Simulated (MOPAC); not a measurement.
# CH5As (methylarsine): a chain of runs

Aim: a structure relaxation (singlet CH5As, PM3), then a geometry optimisation (singlet CH5As, PM3), then a calculation of the kind “saddle” (singlet CH5As, PM3), then a transition-state search (singlet CH5As, PM3), then the harmonic vibrations (singlet CH5As, PM3), then the intrinsic reaction coordinate (singlet CH5As, PM3) of CH5As. 

The results are computed with MOPAC 23.2.5.

5 further runs of the same task are left out: 1 that didn't finish, 4 set aside as unsound or not needed.

### Step 1. Starting point

The species is CH5As (7 atoms), meant as a singlet with charge 0. SMILES: `C[AsH2]`. Geometry: a GFN2-xTB relaxation, a rough one for these elements and not checked as a minimum. The run starts from this shape.

Bond lengths: C1–As2 1.974 Å, C1–H3 1.090 Å, C1–H4 1.090 Å, C1–H5 1.088 Å, As2–H6 1.502 Å, As2–H7 1.502 Å. Angles: C1–As2–H6 94.7°, C1–As2–H7 94.5°, As2–C1–H3 109.5°, As2–C1–H4 109.6°, As2–C1–H5 112.1°, H6–As2–H7 89.0°, H3–C1–H4 107.9°, H3–C1–H5 108.8°, H4–C1–H5 108.8°.

### Step 2. A geometry optimisation at PM3 (run 1)

mol.mop

```
GNORM=0.2 CYCLES=200 PM3 AUX(PRECISION=6) T=10M THREADS=1
CH5As optimise

C     -0.060870 +1    -0.735950 +1    -0.241710 +1
As     0.727230 +1     0.821700 +1     0.680220 +1
H     -0.260160 +1    -1.524810 +1     0.483150 +1
H      0.646760 +1    -1.125080 +1    -0.973890 +1
H     -0.988780 +1    -0.483770 +1    -0.749840 +1
H     -0.573390 +1     1.285260 +1     1.272490 +1
H      0.509210 +1     1.762650 +1    -0.470420 +1
```

On the command line:

```
$ mopac mol.mop
```

mol.out:

```text
MOPAC v23.2.5
PM3 CALCULATION RESULTS
[...]
 *  GNORM      - EXIT WHEN GRADIENT NORM DROPS BELOW 0.200
[...]
           Empirical Formula: C H5 As  =     7 atoms
      MOLECULAR POINT GROUP   :   C1
[...]
 CYCLE:     1 TIME:   0.008 TIME LEFT: 10.00M  GRAD.:    15.385 HEAT:  4.554073
[...]
 CYCLE:    16 TIME:   0.000 TIME LEFT: 10.00M  GRAD.:     0.170 HEAT:  3.760423
[...]
     SCF FIELD WAS ACHIEVED
[...]
          FINAL HEAT OF FORMATION =          3.76042 KCAL/MOL =      15.73361 KJ/MOL
          COSMO AREA              =         89.05 SQUARE ANGSTROMS
          COSMO VOLUME            =         72.56 CUBIC ANGSTROMS
          GRADIENT NORM           =          0.16995          =       0.06423 PER ATOM
          IONIZATION POTENTIAL    =          9.600561 EV
          HOMO LUMO ENERGIES (EV) =         -9.601  0.417
          NO. OF FILLED LEVELS    =          7
          MOLECULAR WEIGHT        =         91.9721         POINT GROUP:  Cs
[...]
              NET ATOMIC CHARGES AND DIPOLE CONTRIBUTIONS
  ATOM NO.   TYPE          CHARGE      No. of ELECS.   s-Pop       p-Pop
    1          C          -0.307778        4.3078     1.17065     3.13713
    2         As           0.384985        4.6150     1.78908     2.82593
    3          H           0.061149        0.9389     0.93885
    4          H           0.061494        0.9385     0.93851
    5          H           0.053227        0.9468     0.94677
    6          H          -0.126612        1.1266     1.12661
    7          H          -0.126465        1.1265     1.12647
 DIPOLE           X         Y         Z       TOTAL
 POINT-CHG.     1.269    -0.174     0.716     1.467
 HYBRID        -1.890     0.068    -1.122     2.199
 SUM           -0.621    -0.106    -0.406     0.750
[...]
 * JOB ENDED NORMALLY *
[...]
```

Run time: 0.06 s. Hardware: 1 thread of Arm Neoverse N1, shared host.

Step by step:

```
step  energy from the first frame kept (eV)  largest force (eV/Å)
   0                                 0.0000                0.4158
   1                                -0.0119                0.5601
   2                                -0.0165                0.5400
   3                                -0.0218                0.3587
   4                                -0.0273                0.2297
   5                                -0.0314                0.1729
   6                                -0.0321                0.2745
   7                                -0.0333                0.1382
   8                                -0.0336                0.0858
   9                                -0.0340                0.0458
  10                                -0.0343                0.0273
  11                                -0.0344                0.0191
  12                                -0.0344                0.0111
  13                                -0.0344                0.0072
  14                                -0.0344                0.0055
  15                                -0.0344                0.0047
```

After the run. Bond lengths: C1–As2 1.971 Å, C1–H3 1.090 Å, C1–H4 1.090 Å, C1–H5 1.088 Å, As2–H6 1.520 Å, As2–H7 1.520 Å. Angles: C1–As2–H6 97.4°, C1–As2–H7 97.4°, As2–C1–H3 108.2°, As2–C1–H4 107.9°, As2–C1–H5 114.1°, H6–As2–H7 94.7°, H3–C1–H4 108.9°, H3–C1–H5 108.8°, H4–C1–H5 108.8°.

### Step 3. Base: a geometry optimisation at PM3 (run 2)

job.mop

```
singlet cycles=200 gnorm=0.2 pm3 aux(precision=6) threads=1
CH5As optimise

C     -0.060870 +1    -0.735950 +1    -0.241710 +1
As     0.727230 +1     0.821700 +1     0.680220 +1
H      0.866007 +1     0.732656 +1     1.723816 +1
H      0.646760 +1    -1.125080 +1    -0.973890 +1
H     -0.988780 +1    -0.483770 +1    -0.749840 +1
H     -0.573390 +1     1.285260 +1     1.272490 +1
H      0.509210 +1     1.762650 +1    -0.470420 +1
```

On the command line:

```
$ mopac job.mop
```

job.out:

```text
MOPAC v23.2.5
PM3 CALCULATION RESULTS
[...]
 *  GNORM      - EXIT WHEN GRADIENT NORM DROPS BELOW 0.200
[...]
           Empirical Formula: C H5 As  =     7 atoms
      MOLECULAR POINT GROUP   :   C1
[...]
 CYCLE:     1 TIME:   0.008 TIME LEFT:  2.00D  GRAD.:   411.263 HEAT:  158.9682
[...]
 CYCLE:    23 TIME:   0.000 TIME LEFT:  2.00D  GRAD.:     0.132 HEAT:  62.91242
[...]
     SCF FIELD WAS ACHIEVED
[...]
          FINAL HEAT OF FORMATION =         62.91242 KCAL/MOL =     263.22556 KJ/MOL
          COSMO AREA              =         84.78 SQUARE ANGSTROMS
          COSMO VOLUME            =         67.38 CUBIC ANGSTROMS
          GRADIENT NORM           =          0.13157          =       0.04973 PER ATOM
          IONIZATION POTENTIAL    =          7.401619 EV
          HOMO LUMO ENERGIES (EV) =         -7.402  0.068
          NO. OF FILLED LEVELS    =          7
          MOLECULAR WEIGHT        =         91.9721         POINT GROUP:  Cs
[...]
              NET ATOMIC CHARGES AND DIPOLE CONTRIBUTIONS
  ATOM NO.   TYPE          CHARGE      No. of ELECS.   s-Pop       p-Pop
    1          C          -1.159301        5.1593     1.23948     3.91983
    2         As           1.725478        3.2745     1.08410     2.19042
    3          H          -0.274497        1.2745     1.27450
    4          H           0.150080        0.8499     0.84992
    5          H           0.149987        0.8500     0.85001
    6          H          -0.271844        1.2718     1.27184
    7          H          -0.319903        1.3199     1.31990
 DIPOLE           X         Y         Z       TOTAL
 POINT-CHG.     0.681     2.431     2.048     3.251
 HYBRID        -0.042    -0.147    -0.132     0.202
 SUM            0.639     2.283     1.916     3.049
[...]
 * JOB ENDED NORMALLY *
[...]
```

Run time: 0.06 s. Hardware: 1 thread of Arm Neoverse N1, shared host.

Steps, from the record of the run:

```
step  energy from the first frame kept (eV)  largest force (eV/Å)
   0                                 0.0000               13.3901
   1                                -1.7981                5.6628
   2                                -2.4533                3.4087
   3                                -2.7280                2.9488
   4                                -3.0481                2.8133
   5                                -3.3940                2.0399
   6                                -3.7671                1.4394
   7                                -3.9911                0.9108
   8                                -4.0739                1.0143
   9                                -4.1221                0.4151
  10                                -4.1424                0.3781
  11                                -4.1536                0.2358
  12                                -4.1570                0.3056
  13                                -4.1605                0.1455
  14                                -4.1627                0.0910
  15                                -4.1639                0.0768
  16                                -4.1646                0.0525
  17                                -4.1651                0.0496
  18                                -4.1653                0.0273
  19                                -4.1653                0.0120
  20                                -4.1654                0.0075
  21                                -4.1654                0.0058
  22                                -4.1654                0.0027
```

After the run. Bond lengths: C1–As2 1.642 Å, As2–H3 1.463 Å, C1–H4 1.080 Å, C1–H5 1.080 Å, As2–H6 1.462 Å, As2–H7 1.469 Å. Angles: C1–As2–H3 114.9°, C1–As2–H6 114.7°, C1–As2–H7 118.4°, As2–C1–H4 123.7°, As2–C1–H5 123.7°, H3–As2–H6 106.8°, H3–As2–H7 99.9°, H6–As2–H7 100.1°, H4–C1–H5 112.5°.

### Step 4. A calculation of the kind “saddle” at PM3 (run 3)

job.mop

```
SADDLE XYZ CHARGE=0 PM3 THREADS=1 AUX(PRECISION=6)
CH5As
C[AsH2]
C     -0.065590    -0.740698    -0.245081
As     0.715226     0.821210     0.668615
H     -0.267000    -1.507257     0.503578
H      0.673916    -1.122115    -0.949776
H     -0.986054    -0.526532    -0.783960
H     -0.545276     1.281988     1.381807
H      0.577840     1.808782    -0.478470

C      0.090825    -0.539239    -0.284646
As     0.501458     0.778903     0.604812
H      1.543056     0.546226     1.604854
H      0.770288    -1.349187    -0.506025
H     -0.890611    -0.694729    -0.707970
H     -0.614256     1.419524     1.299388
H      1.074209     1.939804    -0.089725
```

On the command line:

```
$ mopac job.mop
```

job.out:

```text
MOPAC v23.2.5
PM3 CALCULATION RESULTS
[...]
           Empirical Formula: C H5 As  =     7 atoms
      MOLECULAR POINT GROUP   :   Cs
[...]
 GRADIENT NORM       0.129220
[...]
 GRADIENT NORM       2.423954
[...]
 GRADIENT NORM      17.273015
[...]
     SCF FIELD WAS ACHIEVED
[...]
          FINAL HEAT OF FORMATION =         89.18367 KCAL/MOL =     373.14447 KJ/MOL
          COSMO AREA              =         87.07 SQUARE ANGSTROMS
          COSMO VOLUME            =         70.17 CUBIC ANGSTROMS
          GRADIENT NORM           =          8.75594          =       3.30944 PER ATOM
          IONIZATION POTENTIAL    =          7.229729 EV
          HOMO LUMO ENERGIES (EV) =         -7.230 -0.495
          NO. OF FILLED LEVELS    =          7
          MOLECULAR WEIGHT        =         91.9721         POINT GROUP:  C1
[...]
              NET ATOMIC CHARGES AND DIPOLE CONTRIBUTIONS
  ATOM NO.   TYPE          CHARGE      No. of ELECS.   s-Pop       p-Pop
    1          C          -0.638653        4.6387     1.31961     3.31904
    2         As           0.812375        4.1876     1.53993     2.64769
    3          H           0.095501        0.9045     0.90450
    4          H           0.075983        0.9240     0.92402
    5          H           0.072435        0.9276     0.92757
    6          H          -0.172335        1.1723     1.17234
    7          H          -0.245305        1.2453     1.24531
 DIPOLE           X         Y         Z       TOTAL
 POINT-CHG.     1.149     1.384     2.192     2.836
 HYBRID        -0.693     0.045    -1.302     1.475
 SUM            0.456     1.429     0.891     1.744
[...]
 * JOB ENDED NORMALLY *
[...]
```

Run time: 1.6 s. Hardware: 1 thread of Arm Neoverse N1, shared host.

### Step 5. Base: a transition-state search at PM3 (run 4)

input.mop

```
PM3 CYCLES=150 GNORM=0.1 TS AUX(PRECISION=6) T=10M THREADS=1
CH5As ts

C      0.190301 1    -0.606397 1    -0.040700 1
As     0.532911 1     1.047381 1     0.615438 1
H      1.130585 1    -0.033804 1     1.497673 1
H      0.905328 1    -1.064179 1    -0.713558 1
H     -0.812241 1    -0.955577 1    -0.242771 1
H     -0.702039 1     1.698903 1     1.135617 1
H      1.268172 1     2.054561 1    -0.224144 1
```

On the command line:

```
$ mopac input.mop
```

input.out:

```text
MOPAC v23.2.5
PM3 CALCULATION RESULTS
[...]
 *  GNORM      - EXIT WHEN GRADIENT NORM DROPS BELOW 0.100
[...]
           Empirical Formula: C H5 As  =     7 atoms
      MOLECULAR POINT GROUP   :   C1
[...]
 CYCLE:     1 TIME:   0.023 TIME LEFT: 10.00M  GRAD.:    16.565 HEAT:  89.19807
[...]
 CYCLE:    17 TIME:   0.000 TIME LEFT: 10.00M  GRAD.:     0.026 HEAT:  88.75262
[...]
     SCF FIELD WAS ACHIEVED
[...]
          FINAL HEAT OF FORMATION =         88.75262 KCAL/MOL =     371.34098 KJ/MOL
          COSMO AREA              =         87.63 SQUARE ANGSTROMS
          COSMO VOLUME            =         70.60 CUBIC ANGSTROMS
          GRADIENT NORM           =          0.02570          =       0.00971 PER ATOM
          IONIZATION POTENTIAL    =          7.157799 EV
          HOMO LUMO ENERGIES (EV) =         -7.158 -0.547
          NO. OF FILLED LEVELS    =          7
          MOLECULAR WEIGHT        =         91.9721         POINT GROUP:  Cs
[...]
              NET ATOMIC CHARGES AND DIPOLE CONTRIBUTIONS
  ATOM NO.   TYPE          CHARGE      No. of ELECS.   s-Pop       p-Pop
    1          C          -0.640666        4.6407     1.33710     3.30357
    2         As           0.844491        4.1555     1.52801     2.62750
    3          H           0.082670        0.9173     0.91733
    4          H           0.069676        0.9303     0.93032
    5          H           0.069662        0.9303     0.93034
    6          H          -0.213008        1.2130     1.21301
    7          H          -0.212825        1.2128     1.21283
 DIPOLE           X         Y         Z       TOTAL
 POINT-CHG.     1.102     1.610     2.128     2.887
 HYBRID        -0.714     0.089    -1.238     1.432
 SUM            0.388     1.699     0.890     1.957
[...]
 * JOB ENDED NORMALLY *
[...]
```

Run time: 0.1 s. Hardware: 1 thread of Arm Neoverse N1, shared host.

Steps, from the record of the run:

```
step  energy from the first frame kept (eV)  largest force (eV/Å)
   0                                 0.0000                0.4126
   1                                -0.0019                0.0962
   2                                -0.0120                0.4017
   3                                -0.0171                0.0846
   4                                -0.0183                0.2192
   5                                -0.0186                0.2234
   6                                -0.0187                0.0666
   7                                -0.0191                0.1382
   8                                -0.0192                0.0702
   9                                -0.0191                0.0233
  10                                -0.0192                0.0844
  11                                -0.0193                0.0229
  12                                -0.0193                0.0029
  13                                -0.0193                0.0335
  14                                -0.0191                0.0718
  15                                -0.0193                0.0053
  16                                -0.0193                0.0006
```

After the run. Bond lengths: C1–As2 1.822 Å, As2–H3 1.512 Å, C1–H4 1.082 Å, C1–H5 1.082 Å, As2–H6 1.505 Å, As2–H7 1.504 Å. Angles: C1–As2–H3 71.0°, C1–As2–H6 116.8°, C1–As2–H7 116.8°, As2–C1–H4 120.3°, As2–C1–H5 120.3°, H3–As2–H6 120.3°, H3–As2–H7 120.3°, H6–As2–H7 107.9°, H4–C1–H5 110.4°.

### Step 6. Base: the harmonic vibrations at PM3 (run 5)

run.mop

```
PM3 FORCE THREADS=1 AUX(PRECISION=6)
CH5As, PM3

C      0.234882 +1    -0.621465 +1    -0.063234 +1
As     0.510552 +1     1.042915 +1     0.626081 +1
H      1.115281 +1     0.016979 +1     1.557599 +1
H      0.784279 +1    -0.949618 +1    -0.936039 +1
H     -0.755026 +1    -1.058930 +1    -0.055152 +1
H     -0.712343 +1     1.816330 +1     1.038265 +1
H      1.396490 +1     1.965663 +1    -0.165830 +1
```

On the command line:

```
$ mopac run.mop
```

run.out:

```text
MOPAC v23.2.5
PM3 CALCULATION RESULTS
[...]
           Empirical Formula: C H5 As  =     7 atoms
      MOLECULAR POINT GROUP   :   Cs
[...]
 DIPOLE           X         Y         Z       TOTAL
 POINT-CHG.     2.442     1.540     0.001     2.887
 HYBRID        -0.495    -1.344    -0.001     1.432
 SUM            1.947     0.196    -0.000     1.957
          GRADIENT NORM =   0.04247
[...]
         ENERGY IS NOT MEANINGFULL. ZERO POINT ENERGY PRINTED
[...]
 FREQUENCY         -1371.23         As2 -- H 3        -101.7% (-90.9%)      1.9%
[...]
 FREQUENCY           248.13         C 1 -- H 4         +31.7% (160.6%)      4.8%
[...]
 FREQUENCY          2165.99         As2 -- H 6         +50.0% ( 70.4%)     99.1%
[...]
 FREQUENCY          2217.90         As2 -- H 3         +83.7% ( 90.8%)     99.6%
[...]
 FREQUENCY          3177.68         C 1 -- H 5         +49.5% ( 72.2%)     96.9%
[...]
 FREQUENCY          3217.34         C 1 -- H 5         +49.8% ( 69.4%)     97.4%
[...]
           FORCE CONSTANT IN CARTESIAN COORDINATES (Millidynes/A)
    ATOM   CHEMICAL       X               Y               Z
   NUMBER   SYMBOL  FORCE CONSTANT  FORCE CONSTANT  FORCE CONSTANT
      1       C        5.504488        1.569229        7.647812
      2      As        3.055741        4.021153        4.315267
      3       H       -0.793992        2.650213        0.279942
      4       H        1.842515        0.567362        4.092367
      5       H        1.842152        0.565276        4.094818
      6       H        0.722087        0.508601        1.877128
      7       H        0.721927        0.510044        1.875845
[...]
 * JOB ENDED NORMALLY *
[...]
```

Wall time 0.08 s (1 thread of Arm Neoverse N1, shared host).

### Step 7. Base: the intrinsic reaction coordinate at PM3 (path step 0.2 angstrom) (run 6)

ch5as.mop

```
PM3 X-PRIORITY=0.2 IRC=1* CYCLES=60 AUX(PRECISION=9) THREADS=1
irc of CH5As

C 0.234882 1 -0.621465 1 -0.063234 1
As 0.510552 1 1.042915 1 0.626081 1
H 1.115281 1 0.016979 1 1.557599 1
H 0.784279 1 -0.949618 1 -0.936039 1
H -0.755026 1 -1.058930 1 -0.055152 1
H -0.712343 1 1.816330 1 1.038265 1
H 1.396490 1 1.965663 1 -0.165830 1
```

On the command line:

```
$ mopac ch5as.mop
```

ch5as.out:

```text
MOPAC v23.2.5
PM3 CALCULATION RESULTS
[...]
          CARTESIAN COORDINATES
    NO.       ATOM           X           Y           Z
     1         C          0.2349     -0.6215     -0.0632
     2        As          0.5106      1.0429      0.6261
     3         H          1.1153      0.0170      1.5576
     4         H          0.7843     -0.9496     -0.9360
     5         H         -0.7550     -1.0589     -0.0552
     6         H         -0.7123      1.8163      1.0383
     7         H          1.3965      1.9657     -0.1658
           Empirical Formula: C H5 As  =     7 atoms
      MOLECULAR POINT GROUP   :   Cs
[...]
 DIPOLE           X         Y         Z       TOTAL
 POINT-CHG.     2.442     1.540     0.001     2.887
 HYBRID        -0.495    -1.344    -0.001     1.433
 SUM            1.947     0.196    -0.000     1.957
          GRADIENT NORM =   0.05005
[...]
     POINT   POTENTIAL  +  ENERGY LOST   =   TOTAL      ERROR    REF%   MOVEMENT
       1      88.75262      0.00000         88.75262   0.00000     1   %  0.0000
[...]
     POINT   POTENTIAL  +  ENERGY LOST   =   TOTAL      ERROR    REF%   MOVEMENT
       1      88.75258      0.00000         88.75258   0.00000     1   %  0.0000
[...]
 * JOB ENDED NORMALLY *
[...]
```

Run time: 1.7 s. Hardware: 1 thread of Arm Neoverse N1, shared host.

Step by step:

```
step  energy from the first frame kept (eV)
   0                                 0.0000
   2                                 0.0471
   4                                 0.1836
   6                                 0.4224
   8                                 0.7511
  10                                 1.0618
  12                                 1.0507
  14                                 0.5029
  16                                -0.3554
  18                                -1.2697
  20                                -1.7702
  22                                -2.0659
  24                                -2.2827
  26                                -2.4309
  28                                -2.5174
  29                                -2.5378
```

### Step 8. Results

```
                                quantity                   value
               run 1, PM3: dipole moment                  0.75 D
                 run 1, PM3: HOMO energy                -9.60 eV
                 run 1, PM3: LUMO energy                 0.42 eV
               run 1, PM3: HOMO–LUMO gap                10.02 eV
           run 1, PM3: heat of formation            3.8 kcal/mol
              base, run 2: dipole moment                  3.05 D
                base, run 2: HOMO energy                -7.40 eV
                base, run 2: LUMO energy                 0.07 eV
              base, run 2: HOMO–LUMO gap                 7.47 eV
          base, run 2: heat of formation           62.9 kcal/mol
               run 3, PM3: dipole moment                  1.74 D
                 run 3, PM3: HOMO energy                -7.23 eV
                 run 3, PM3: LUMO energy                -0.49 eV
               run 3, PM3: HOMO–LUMO gap                 6.74 eV
           run 3, PM3: heat of formation           89.2 kcal/mol
              base, run 4: dipole moment                  1.96 D
                base, run 4: HOMO energy                -7.16 eV
                base, run 4: LUMO energy                -0.55 eV
              base, run 4: HOMO–LUMO gap                 6.61 eV
          base, run 4: heat of formation           88.8 kcal/mol
          base, run 5: heat of formation           88.8 kcal/mol
 base, run 5: lowest harmonic wavenumber  1371i cm⁻¹ (imaginary)
base, run 5: highest harmonic wavenumber               3217 cm⁻¹
          base, run 6: heat of formation           88.8 kcal/mol
```

The optimisation (run 1, PM3) took 15 steps and changed the energy by -0.034 eV. The optimisation (base, run 2) took 22 steps and changed the energy by -4.165 eV. 1 mode is imaginary (lowest 1371i cm⁻¹): a first-order saddle point.
